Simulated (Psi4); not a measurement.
**SbF3 (SMILES [F][Sb]([F])[F]) at BOP/LANL2DZ (core potential, Cartesian functions)**

What is the vertical ionisation energy of SbF3 at BOP/LANL2DZ (core potential, Cartesian functions)? 

The calculation is run with Psi4 1.11.

8 further runs of the same task are left out: 2 that didn't finish, 6 set aside as unsound or not needed.

## 1. The system as given

The species is SbF3 (4 atoms), meant as a singlet with charge 0. As SMILES, `[F][Sb]([F])[F]`. Geometry: a GFN2-xTB relaxation, a rough one for these elements and not checked as a minimum.

Bond lengths: Sb1–F2 1.950 Å, Sb1–F3 1.950 Å, Sb1–F4 1.951 Å. Angles: F2–Sb1–F3 88.2°, F2–Sb1–F4 88.1°, F3–Sb1–F4 88.0°.

## 2. Energy and gradient at BOP/LANL2DZ (core potential, Cartesian functions)

calc.dat reads:

```
memory 1.6 GB

molecule molecule1 {
  0 1
  Sb    -0.004270     0.005580     0.872110
  F      1.568300    -0.029050    -0.280230
  F     -0.758980     1.366260    -0.304070
  F     -0.805050    -1.342800    -0.287810
}

set {
  basis LANL2DZ
  scf_type pk
}

energy_value, wavefunction = gradient('bop', return_wfn=True)
print_variables()
```

Command:

```sh
$ psi4 -n 1 calc.dat calc.out
```

calc.out:

```text
[...]
    !!!  WARNING: ECP capability is in beta. Please check occupations closely.  !!!
[...]
  Running in c1 symmetry.
[...]
  Nuclear repulsion =   84.045538429363731
[...]
  Multiplicity = 1
[...]
  Nalpha       = 16
  Nbeta        = 16
[...]
    Number of basis functions: 35
[...]
   @RKS iter   1:  -304.68806157249259   -5.78657e-01   2.43249e-02 ADIIS/DIIS
[...]
   @RKS iter  12:  -304.99971674777476    5.68434e-14   2.21014e-09 DIIS
[...]
    Orbital Energies [Eh]
    ---------------------
    Doubly Occupied:
       1A    -24.283830     2A    -24.283627     3A    -24.283577
       4A     -1.062821     5A     -1.035867     6A     -1.035599
       7A     -0.539262     8A     -0.398891     9A     -0.398722
      10A     -0.378934    11A     -0.340695    12A     -0.340668
      13A     -0.322852    14A     -0.322619    15A     -0.318310
      16A     -0.310598
[...]
  @RKS Final Energy:  -304.99971674777476
   => Energetics <=
    Nuclear Repulsion Energy =             84.0455384293637309
    One-Electron Energy =                -595.2745665336399270
    Two-Electron Energy =                 238.9611341885938600
    DFT Exchange-Correlation Energy =     -32.7318228320924263
    Empirical Dispersion Energy =           0.0000000000000000
    VV10 Nonlocal Energy =                  0.0000000000000000
    Total Energy =                       -304.9997167477747553
[...]
 Multipole Moments:
 ------------------------------------------------------------------------------------
     Multipole            Electronic (a.u.)      Nuclear  (a.u.)        Total (a.u.)
 ------------------------------------------------------------------------------------
 L = 1.  Multiply by 2.5417464519 to convert [e a0] to [Debye]
 Dipole X            :         -0.1897914            0.1801875           -0.0096039
 Dipole Y            :          0.2494595           -0.2355730            0.0138865
 Dipole Z            :         38.9470339          -36.8017137            2.1453202
 Magnitude           :                                                    2.1453866
[...]
  -Total Gradient:
     Atom            X                  Y                   Z
    ------   -----------------  -----------------  -----------------
       1        0.000197425757     0.000134716156     0.016528907943
       2       -0.009465088560     0.000472594763    -0.005367889094
       3        0.004509460407    -0.008316375677    -0.005208945452
       4        0.004707147443     0.007975496536    -0.005416192682
[...]
```

Wall time 6.3 s (1 thread of Intel Xeon Platinum 8259CL at 2.50GHz (Skylake/Cascade Lake), shared host); peak memory 0.28 GiB.

## 3. The doublet cation, same level

job.in reads:

```
memory 1.6 GB

molecule mol {
  1 2
  Sb    -0.004270     0.005580     0.872110
  F      1.568300    -0.029050    -0.280230
  F     -0.758980     1.366260    -0.304070
  F     -0.805050    -1.342800    -0.287810
  units angstrom
}

set {
  reference uks
  scf_type pk
}

energy_value, wavefunction = gradient("bop/LANL2DZ", return_wfn=True)
print_variables()
```

Command:

```sh
$ psi4 job.in job.out -n 1
```

job.out:

```text
[...]
    !!!  WARNING: ECP capability is in beta. Please check occupations closely.  !!!
[...]
  Running in c1 symmetry.
[...]
  Nuclear repulsion =   84.045538429363731
[...]
  Multiplicity = 2
[...]
  Nalpha       = 16
  Nbeta        = 15
[...]
    Number of basis functions: 35
[...]
   @UKS iter   1:  -304.20403438408118   -9.46295e-02   2.24251e-02 DIIS/ADIIS
[...]
   @UKS iter  17:  -304.55578948662736   -1.13687e-12   3.40621e-09 DIIS
[...]
   @S^2 Observed:                7.534989563E-01
[...]
    Orbital Energies [Eh]
    ---------------------
    Alpha Occupied:
       1A    -24.586236     2A    -24.586150     3A    -24.586101
       4A     -1.356975     5A     -1.330575     6A     -1.330389
       7A     -0.823462     8A     -0.689295     9A     -0.689144
      10A     -0.659346    11A     -0.624884    12A     -0.624865
      13A     -0.608614    14A     -0.605388    15A     -0.605260
      16A     -0.599052
    Alpha Virtual:
      17A     -0.377854    18A     -0.377484    19A     -0.295941
      20A      0.038594    21A      0.040877    22A      0.041008
      23A      0.422017    24A      0.426231    25A      0.426726
[...]
  @UKS Final Energy:  -304.55578948662736
   => Energetics <=
    Nuclear Repulsion Energy =             84.0455384293637309
    One-Electron Energy =                -586.1616269383748659
    Two-Electron Energy =                 229.8864600190484850
    DFT Exchange-Correlation Energy =     -32.3261609966646617
    Empirical Dispersion Energy =           0.0000000000000000
    VV10 Nonlocal Energy =                  0.0000000000000000
    Total Energy =                       -304.5557894866273614
[...]
 Multipole Moments:
 ------------------------------------------------------------------------------------
     Multipole            Electronic (a.u.)      Nuclear  (a.u.)        Total (a.u.)
 ------------------------------------------------------------------------------------
 L = 1.  Multiply by 2.5417464519 to convert [e a0] to [Debye]
 Dipole X            :         -0.1888659            0.1801875           -0.0086784
 Dipole Y            :          0.2475038           -0.2355730            0.0119308
 Dipole Z            :         38.6289767          -36.8017137            1.8272630
 Magnitude           :                                                    1.8273226
[...]
  -Total Gradient:
     Atom            X                  Y                   Z
    ------   -----------------  -----------------  -----------------
       1        0.000044257313     0.000196719129     0.027229361958
       2       -0.012643939761     0.000494485684    -0.009011145002
       3        0.006112514630    -0.011191525053    -0.008739686075
       4        0.006427219768     0.010748682555    -0.008962895339
[...]
```

Wall time 7.8 s (1 thread of Intel Xeon Platinum 8259CL at 2.50GHz (Skylake/Cascade Lake), shared host); peak memory 0.28 GiB.

## 4. Results

At BOP/LANL2DZ (core potential, Cartesian functions):

| quantity | value |
| --- | --- |
| singlet SbF3: total energy | -304.99972 Eh |
| singlet SbF3: dipole moment | 5.45 D |
| singlet SbF3: HOMO energy | -8.45 eV |
| singlet SbF3: LUMO energy | -3.02 eV |
| singlet SbF3: HOMO–LUMO gap | 5.43 eV |
| singlet SbF3: largest force on an atom | 0.850 eV/Å |
| doublet cation: total energy | -304.55579 Eh |
| doublet cation: HOMO energy (highest over α and β) | -16.10 eV |
| doublet cation: LUMO energy (lowest over α and β) | -15.71 eV |
| doublet cation: ⟨S²⟩ | 0.753 |
| doublet cation: largest force on an atom | 1.400 eV/Å |
| vertical ionisation energy (to the doublet cation) | 12.080 eV |

What this shows: Removing an electron at fixed nuclei costs 12.08 eV (279 kcal/mol). The largest force (singlet SbF3) is 0.85 eV/Å: the shape isn't a stationary point for this species at this level. The negative HOMO energy of the first species, 8.45 eV, lies 3.63 eV below that difference.
